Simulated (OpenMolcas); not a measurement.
**A workflow on Si**

Wanted: a series of 9 runs (ROHF/def2-TZVP, CASSCF(4,4)/def2-TZVP, CASPT2(4,4)/def2-TZVP, CASPT2[IPEA 0](4,4)/def2-TZVP, SC-NEVPT2(4,4)/def2-TZVP, PC-NEVPT2(4,4)/def2-TZVP, MC-PDFT[tPBE](4,4)/def2-TZVP, MC-PDFT[ftPBE](4,4)/def2-TZVP, and more) of Si. 

The calculation is run with OpenMolcas 26.06.

52 further runs of the same task are left out: 52 set aside as unsound or not needed.

### 1 A single-point energy at ROHF/def2-TZVP (run 1)

Input file step1.inp:

```
&GATEWAY
 BasLib
 $CurrDir
 Coord
 1
 bohr
 Si     0.00000000     0.00000000     0.00000000
 Basis
 def2-TZVP
 Group
 NoSym

&SEWARD

&SCF
 UHF
 Spin
 3
 PrOrbitals
 1 1

&RASSCF
 FileOrb
 $Project.UnaOrb
 Spin
 3
 Nactel
 2 0 0
 Inactive
 6
 Ras2
 2
 OutOrbitals
 Canonical
 OrbListing
 Few
```

The basis set def2-TZVP is read from a file made from the Basis Set Exchange's data (not shown).

Command:

```sh
$ export MOLCAS_MEM=1860
$ pymolcas step1.inp > step1.log
```

Output:

```text
--- Start Module: gateway ---
[...]
--- Stop Module: gateway /rc=_RC_ALL_IS_WELL_ ---
[...]
      Basis functions           37
[...]
--- Start Module: scf ---
[...]
       Convergence after  19 Iterations
[...]
::    Total SCF energy                               -288.8507934926
[...]
      Total spin, S                                     1.0050242323
[...]
--- Stop Module: scf /rc=_RC_ALL_IS_WELL_ ---
[...]
--- Start Module: rasscf ---
[...]
      Number of active orbitals                  2
[...]
      Spin quantum number                      1.0
[...]
      Active orbitals                            2
[...]
      Number of CSFs                             1
[...]
      Number of root(s) required                 1
[...]
      Convergence after  7 iterations
[...]
      printout of CI-coefficients larger than  0.05 for root  1
      energy=    -288.846568
      conf/sym  11     Coeff  Weight
             1  uu   1.00000 1.00000
      Natural orbitals and occupation numbers for root  1
      sym 1:   1.000000   1.000000
      ************************************************************************************************************************
      *                                                    Final results                                                     *
[...]
::    RASSCF root number  1 Total energy:   -288.84656803
[...]
      Total electronic charge=   14.000000
      Total            charge=   -0.000000
[...]
      Dipole Moment (debye):
      Origin of the operator (angstrom)=    0.0000    0.0000    0.0000
                   X= -1.2788E-12               Y= -6.5157E-12               Z=  7.2130E-11           Total=  7.2435E-11
      Quadrupole Moment (debye*angstrom):
[...]
--- Stop Module: rasscf /rc=_RC_ALL_IS_WELL_ ---
[...]
```

Wall time 3.6 s (1 thread of Intel Xeon Platinum 8259CL at 2.50GHz (Skylake/Cascade Lake), shared host); peak memory 0.37 GiB.

### 2 The Si atom: a single-point energy at CASSCF(4,4)/def2-TZVP (run 2)

Input file step2.inp:

```
&GATEWAY
BASLIB=$CurrDir
COORD
1
bohr
Si     0.00000000     0.00000000     0.00000000
BASIS=def2-TZVP
GROUP=NoSym
&SEWARD
&RASSCF
FILEORB=$CurrDir/step1.RasOrb
SPIN=3
NACTEL=4 0 0
INACTIVE=5
RAS2=4
ORBLISTING=Few
```

The basis set def2-TZVP is read from a file made from the Basis Set Exchange's data (not shown).

Run the same way, it converges to -288.85989 Eh (log not shown).

Runs 3 to 4 aren't shown in full; the table further down has their settings and results.

### 3 The Si atom: a single-point energy at SC-NEVPT2(4,4)/def2-TZVP (run 5)

Input file step5.inp:

```
* Si NEVPT2

&gateway
 baslib
 $CurrDir
 coord
 1
 bohr
 Si     0.00000000     0.00000000     0.00000000
 basis
 def2-TZVP
 group
 NoSym

&seward

&rasscf
 fileorb
 $CurrDir/step2.RasOrb
 spin
 3
 nactel
 4 0 0
 inactive
 5
 ras2
 4
 orblisting
 Few

&caspt2
 sc-nevpt2
 frozen
 5
```

The basis set def2-TZVP is read from a file made from the Basis Set Exchange's data (not shown).

Run the same way, it converges to -288.91083 Eh (log not shown).

Runs 6 to 8 aren't shown in full; the table further down has their settings and results.

### 4 The Si atom: a single-point energy at MRCI(4,4)/def2-TZVP (run 9)

Input file step9.input:

```
>>> EXPORT MOLCAS_PRINT=2

&GATEWAY
 BasLib = $CurrDir
 Coord
 1
 bohr
 Si     0.00000000     0.00000000     0.00000000
 Basis = def2-TZVP
 Group = NoSym

&SEWARD

&RASSCF
 FileOrb = $CurrDir/step2.RasOrb
 Spin = 3
 Nactel = 4 0 0
 Inactive = 5
 Ras2 = 4
 OrbListing = Few

&MOTRA
 LumOrb
 Frozen = 5

&GUGA
 Electrons = 4
 Spin = 3
 Inactive = 0
 Active = 4
 CIAll = 1

&MRCI
 SDCI
```

The basis set def2-TZVP is read from a file made from the Basis Set Exchange's data (not shown).

Command:

```sh
$ export MOLCAS_MEM=1860
$ pymolcas step9.input > step9.log
```

Output:

```text
--- Start Module: gateway ---
[...]
--- Stop Module: gateway /rc=_RC_ALL_IS_WELL_ ---
[...]
      Basis functions           37
[...]
      Number of active orbitals                  4
[...]
      Spin quantum number                      1.0
[...]
      Active orbitals                            4
[...]
      Number of CSFs                            15
[...]
      Number of root(s) required                 1
[...]
      Convergence after  4 iterations
[...]
      printout of CI-coefficients larger than  0.05 for root  1
      energy=    -288.859887
      conf/sym  1111     Coeff  Weight
             1  2uu0  -0.98992 0.97995
            15  0uu2   0.14161 0.02005
      Natural orbitals and occupation numbers for root  1
      sym 1:   1.959891   1.000000   1.000000   0.040109
      ************************************************************************************************************************
      *                                                    Final results                                                     *
[...]
::    RASSCF root number  1 Total energy:   -288.85988669
[...]
      Dipole Moment (debye):
      Origin of the operator (angstrom)=    0.0000    0.0000    0.0000
                   X= -9.9124E-14               Y=  5.6748E-13               Z= -5.1290E-12           Total=  5.1612E-12
      Quadrupole Moment (debye*angstrom):
[...]
      *** WARNING: Default frozen orbitals is overwritten by user input.
      *** Default values:   2
[...]
--- Start Module: guga ---
[...]
--- Stop Module: guga /rc=_RC_ALL_IS_WELL_ ---
--- Start Module: mrci ---
[...]
       (But an ACPF correction will be computed)
       USE THE DEFAULT ACPF G-VALUE GFAC=  0.50000000000000000
[...]
                      CI ENERGY:  -288.92595079
[...]
                ACPF CORRECTION:    -0.00205669
[...]
      Total electronic charge=   14.000000
      Total            charge=    0.000000
[...]
     ACPF CORRECTION:     -0.00205669
[...]
  CI State   1     Total energy:   -288.92595079     QDav:     -0.00424555     QACPF:     -0.00205669
[...]
--- Stop Module: mrci /rc=_RC_ALL_IS_WELL_ ---
[...]
```

Run time: 2.6 s. Hardware: 1 thread of Intel Xeon Platinum 8259CL at 2.50GHz (Skylake/Cascade Lake), shared host; peak memory 0.37 GiB.

### 5 The series

| run | level | active rule | inactive | energy (Eh) | dipole moment (D) of the reference | wall time |
| --- | --- | --- | --- | --- | --- | --- |
| 1 | ROHF/def2-TZVP | – | – | -288.846568 | 0.00 | 3.6 s |
| 2 | CASSCF(4,4)/def2-TZVP | full valence | 5 | -288.859887 | 0.00 | 2.5 s |
| 3 | CASPT2(4,4)/def2-TZVP | full valence | 5 | -288.908219 | 0.00 | 2.5 s |
| 4 | CASPT2[IPEA 0](4,4)/def2-TZVP | full valence | 5 | -288.917897 | 0.00 | 2.5 s |
| 5 | SC-NEVPT2(4,4)/def2-TZVP | full valence | 5 | -288.910825 | 0.00 | 2.4 s |
| 6 | PC-NEVPT2(4,4)/def2-TZVP | full valence | 5 | -288.911030 | 0.00 | 2.4 s |
| 7 | MC-PDFT[tPBE](4,4)/def2-TZVP | full valence | 5 | -289.213655 | 0.00 | 2.7 s |
| 8 | MC-PDFT[ftPBE](4,4)/def2-TZVP | full valence | 5 | -289.278830 | 0.00 | 2.6 s |
| 9 | MRCI(4,4)/def2-TZVP | full valence | 5 | -288.925951 | 0.00 | 2.6 s |

### 6 Outcome

| quantity | value |
| --- | --- |
| Si atom, run 9: total energy | -288.92595 Eh |
| Si atom, run 9: dipole moment (CASSCF density) | 0.00 D |

**Reading.** Below the ROHF energy at the same shape and in the same basis (def2-TZVP): CASSCF(4,4) -13.3 mEh; CASPT2(4,4) -61.7 mEh; CASPT2[IPEA 0](4,4) -71.3 mEh; SC-NEVPT2(4,4) -64.3 mEh; PC-NEVPT2(4,4) -64.5 mEh; MRCI(4,4) -79.4 mEh. Active-space methods hold only the correlation inside their space unless a perturbation or CI step follows. All runs together took 24 s, the longest 3.6 s.
